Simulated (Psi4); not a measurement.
**M06-2X/6-31G(d) (spherical functions) run of C2H6AlN (SMILES CC#[N+][AlH3-])**

Aim: the energy change on altering one bond length of C2H6AlN at M06-2X/6-31G* (spherical functions), from 2 runs. 

The calculation is run with Psi4 1.11.

2 further runs of the same task are left out: 1 that didn't finish, 1 set aside as unsound or not needed.

### Step 1. The molecule

C2H6AlN: 10 atoms, total charge 0, spin state singlet. As SMILES, `CC#[N+][AlH3-]`. The coordinates come from a PBE0-D4/def2-TZVP relaxation.

Bond lengths: C1–C2 1.442 Å, C2–N3 1.143 Å, N3–Al4 2.024 Å, C1–H5 1.091 Å, C1–H6 1.091 Å, C1–H7 1.091 Å, Al4–H8 1.600 Å, Al4–H9 1.600 Å, Al4–H10 1.600 Å. Some angles: C1–C2–N3 180.0°, C2–N3–Al4 179.8°, C2–C1–H5 109.6°, C2–C1–H6 109.7°, C2–C1–H7 109.6°, N3–Al4–H8 99.2°, N3–Al4–H9 99.2°, N3–Al4–H10 99.2°, H5–C1–H6 109.3°, H5–C1–H7 109.3°.

### Step 2. Energy and gradient at M06-2X/6-31G(d) (spherical functions)

Input file calc.in:

```
memory 2200 mb

molecule geom {
  0 1
  C     -0.999500     1.544300    -1.216600
  C     -0.344500     0.533500    -0.424400
  N      0.175300    -0.267700     0.204000
  Al     1.099600    -1.682300     1.317900
  H     -1.498900     2.258500    -0.560000
  H     -1.738400     1.077100    -1.869700
  H     -0.261100     2.069000    -1.825000
  H      0.538100    -2.991100     0.588600
  H      0.491000    -1.317100     2.752000
  H      2.621300    -1.275300     1.036200
  units angstrom
  symmetry c1
}

set basis 6-31G*
set reference rks
set puream true
set e_convergence 1e-09
set d_convergence 1e-08
set scf_type pk
set dft_radial_points 99
set dft_spherical_points 590

e_tot, wfn = gradient("m06-2x", return_wfn=True)
oeprop(wfn, "DIPOLE", "WIBERG_LOWDIN_INDICES", "MAYER_INDICES", title="M06-2X")
```

The run is started by

```console
$ psi4 -n 1 calc.in calc.out
```

calc.out:

```text
[...]
  Running in c1 symmetry.
[...]
  Nuclear repulsion =  131.584283528494694
[...]
  Multiplicity = 1
[...]
  Nalpha       = 19
  Nbeta        = 19
[...]
    Number of basis functions: 72
[...]
   @RKS iter   1:  -376.71496568238501   -7.92191e-01   7.46820e-03 DIIS/ADIIS
[...]
   @RKS iter  11:  -376.86831329839401   -9.66338e-13   1.38648e-09 DIIS
[...]
    Orbital Energies [Eh]
    ---------------------
    Doubly Occupied:
       1A    -56.790220     2A    -14.837527     3A    -10.666713
       4A    -10.631319     5A     -4.321766     6A     -2.824211
       7A     -2.819882     8A     -2.819881     9A     -1.093091
      10A     -0.922866    11A     -0.648751    12A     -0.582775
      13A     -0.581093    14A     -0.581073    15A     -0.468045
      16A     -0.468041    17A     -0.397993    18A     -0.301284
      19A     -0.301265
[...]
  @RKS Final Energy:  -376.86831329839401
   => Energetics <=
    Nuclear Repulsion Energy =            131.5842835284946943
    One-Electron Energy =                -777.7013290898753439
    Two-Electron Energy =                 287.6656893706970664
    DFT Exchange-Correlation Energy =     -18.4169571077103988
    Empirical Dispersion Energy =           0.0000000000000000
    VV10 Nonlocal Energy =                  0.0000000000000000
    Total Energy =                       -376.8683132983940141
[...]
  -Total Gradient:
     Atom            X                  Y                   Z
    ------   -----------------  -----------------  -----------------
       1        0.004459427114    -0.006806917067     0.005415256482
       2        0.001783747820    -0.002748484905     0.002148399411
       3       -0.004851892713     0.007446216060    -0.005851874849
       4       -0.002092544037     0.003186561413    -0.002513480371
       5        0.000315310851    -0.000447949522    -0.000377864435
       6        0.000423388127     0.000240664328     0.000358520269
       7       -0.000403279159    -0.000333245224     0.000363890912
       8       -0.000351519966    -0.000952393149    -0.000467350198
       9       -0.000390018818     0.000206969962     0.001043487864
      10        0.001102658148     0.000241896207    -0.000158899946
[...]
 Multipole Moments:
 ------------------------------------------------------------------------------------
     Multipole            Electronic (a.u.)      Nuclear  (a.u.)        Total (a.u.)
 ------------------------------------------------------------------------------------
 L = 1.  Multiply by 2.5417464519 to convert [e a0] to [Debye]
 Dipole X            :          0.4366116           -1.9450842           -1.5084726
 Dipole Y            :         -0.6873841            3.0049627            2.3175786
 Dipole Z            :          0.5330193           -2.3539534           -1.8209341
 Magnitude           :                                                    3.3109608
[...]
```

Wall time 26 s (1 thread of Intel Xeon 6975P-C (Granite Rapids), shared host); peak memory 1.5 GiB.

### Step 3. The distorted shape

Input file c2h6aln.xyz:

```xyz
10
C2H6AlN
C     -1.110281     1.465580    -1.125322
C     -0.455281     0.454780    -0.333122
N      0.064519    -0.346420     0.295278
Al     0.988819    -1.761020     1.409178
H     -1.609681     2.179780    -0.468722
H     -1.849181     0.998380    -1.778422
H     -0.261100     2.069000    -1.825000
H      0.427319    -3.069820     0.679878
H      0.380219    -1.395820     2.843278
H      2.510519    -1.354020     1.127478
```

Input file c2h6aln.py:

```python
import psi4

psi4.set_memory('2200 MB')
psi4.set_num_threads(1)
psi4.core.set_output_file('output.dat', False)

with open('c2h6aln.xyz') as f:
    atoms = ''.join(f.readlines()[2:])
m = psi4.geometry('0 1\n' + atoms + 'symmetry c1')

options = {'puream': True, 'e_convergence': 1e-09, 'd_convergence': 1e-08, 'scf_type': 'pk', 'dft_radial_points': 99, 'dft_spherical_points': 590}
psi4.set_options(options)

E, wfn = psi4.gradient('m06-2x/6-31G*', molecule=m, return_wfn=True)
print('gradient / Eh bohr^-1')
print(E.np.round(6))
print(f'energy = {wfn.energy():.10f} Eh')
for k, v in sorted(psi4.core.scalar_variables().items()):
    print(f'{k:45s} {v:18.10f}')
```

The run is started by

```console
$ python c2h6aln.py
```

output.dat:

```text
[...]
  Running in c1 symmetry.
[...]
  Nuclear repulsion =  131.009592753373170
[...]
  Multiplicity = 1
[...]
  Nalpha       = 19
  Nbeta        = 19
[...]
    Number of basis functions: 72
[...]
   @RKS iter   1:  -376.69992912154123   -8.46214e-01   7.40981e-03 ADIIS/DIIS
[...]
   @RKS iter  11:  -376.85577915153766   -1.53477e-12   2.04956e-09 DIIS
[...]
    Orbital Energies [Eh]
    ---------------------
    Doubly Occupied:
       1A    -56.790176     2A    -14.837406     3A    -10.666813
       4A    -10.644660     5A     -4.321717     6A     -2.824160
       7A     -2.819835     8A     -2.819832     9A     -1.092827
      10A     -0.913472    11A     -0.644472    12A     -0.582546
      13A     -0.581017    14A     -0.558081    15A     -0.467934
      16A     -0.461005    17A     -0.397941    18A     -0.301221
      19A     -0.301199
[...]
  @RKS Final Energy:  -376.85577915153766
   => Energetics <=
    Nuclear Repulsion Energy =            131.0095927533731697
    One-Electron Energy =                -776.6095144300813899
    Two-Electron Energy =                 287.1376730914528252
    DFT Exchange-Correlation Energy =     -18.3935305662823154
    Empirical Dispersion Energy =           0.0000000000000000
    VV10 Nonlocal Energy =                  0.0000000000000000
    Total Energy =                       -376.8557791515376607
[...]
 Multipole Moments:
 ------------------------------------------------------------------------------------
     Multipole            Electronic (a.u.)      Nuclear  (a.u.)        Total (a.u.)
 ------------------------------------------------------------------------------------
 L = 1.  Multiply by 2.5417464519 to convert [e a0] to [Debye]
 Dipole X            :          0.3483917           -1.8486092           -1.5002174
 Dipole Y            :         -0.7511425            3.0735170            2.3223745
 Dipole Z            :          0.6068947           -2.4334439           -1.8265492
 Magnitude           :                                                    3.3136623
[...]
  -Total Gradient:
     Atom            X                  Y                   Z
    ------   -----------------  -----------------  -----------------
       1       -0.038623336500    -0.036292452402     0.039895794569
       2        0.001183305205    -0.005800161782     0.005012254366
       3       -0.005242071844     0.008225551220    -0.006489597260
       4       -0.001987943953     0.003145731704    -0.002476269484
       5       -0.001538706593    -0.001817943320     0.000888645498
       6       -0.001373960385    -0.000830135195     0.001971623055
       7        0.047258919965     0.033916812561    -0.039250301605
       8       -0.000364535894    -0.000944962332    -0.000473924062
       9       -0.000400821867     0.000215488672     0.001033596033
      10        0.001092706620     0.000224089740    -0.000149115824
[...]
```

The script printed:

```text
gradient / Eh bohr^-1
[[-0.038623 -0.036292  0.039896]
 [ 0.001183 -0.0058    0.005012]
 [-0.005242  0.008226 -0.00649 ]
 [-0.001988  0.003146 -0.002476]
 [-0.001539 -0.001818  0.000889]
 [-0.001374 -0.00083   0.001972]
 [ 0.047259  0.033917 -0.03925 ]
 [-0.000365 -0.000945 -0.000474]
 [-0.000401  0.000215  0.001034]
 [ 0.001093  0.000224 -0.000149]]
energy = -376.8557791515 Eh
CURRENT ENERGY                                   -376.8557791515
CURRENT REFERENCE ENERGY                         -376.8557791515
DD SOLVATION ENERGY                                 0.0000000000
DFT FUNCTIONAL TOTAL ENERGY                      -376.8557791515
DFT TOTAL ENERGY                                 -376.8557791515
DFT VV10 ENERGY                                     0.0000000000
DFT XC ENERGY                                     -18.3935305663
GRID ELECTRONS ALPHA                               19.0000002025
GRID ELECTRONS BETA                                19.0000002025
GRID ELECTRONS TOTAL                               38.0000004050
NUCLEAR REPULSION ENERGY                          131.0095927534
ONE-ELECTRON ENERGY                              -776.6095144301
PCM POLARIZATION ENERGY                             0.0000000000
PE ENERGY                                           0.0000000000
SCF ITERATION ENERGY                             -376.8557791515
SCF ITERATIONS                                     11.0000000000
SCF TOTAL ENERGY                                 -376.8557791515
TWO-ELECTRON ENERGY                               287.1376730915
XC GRID RADIAL POINTS                              99.0000000000
XC GRID SPHERICAL POINTS                          590.0000000000
XC GRID TOTAL POINTS                           556900.0000000000
```

Wall time 26 s (1 thread of Intel Xeon 6975P-C (Granite Rapids), shared host); peak memory 1.5 GiB.

### Step 4. What came out

At M06-2X/6-31G* (spherical functions):

| quantity | value |
| --- | --- |
| first shape: total energy | -376.86831 Eh |
| first shape: dipole moment | 8.42 D |
| first shape: HOMO energy | -8.20 eV |
| first shape: LUMO energy | 0.49 eV |
| first shape: HOMO–LUMO gap | 8.69 eV |
| first shape: largest force on an atom | 0.547 eV/Å |
| distorted shape: total energy | -376.85578 Eh |
| distorted shape: dipole moment | 8.42 D |
| distorted shape: HOMO energy | -8.20 eV |
| distorted shape: LUMO energy | 0.18 eV |
| distorted shape: HOMO–LUMO gap | 8.37 eV |
| distorted shape: largest force on an atom | 3.608 eV/Å |
| energy change with the C1–H7 bond stretched from 1.091 to 1.255 Å | 0.341 eV |

With the C1–H7 bond stretched from 1.091 to 1.255 Å the energy rises by 0.34 eV (7.9 kcal/mol). The first shape isn't relaxed at this level, so the change isn't measured from a minimum. The largest force (first shape) is 0.55 eV/Å: the shape isn't a stationary point for this species at this level.
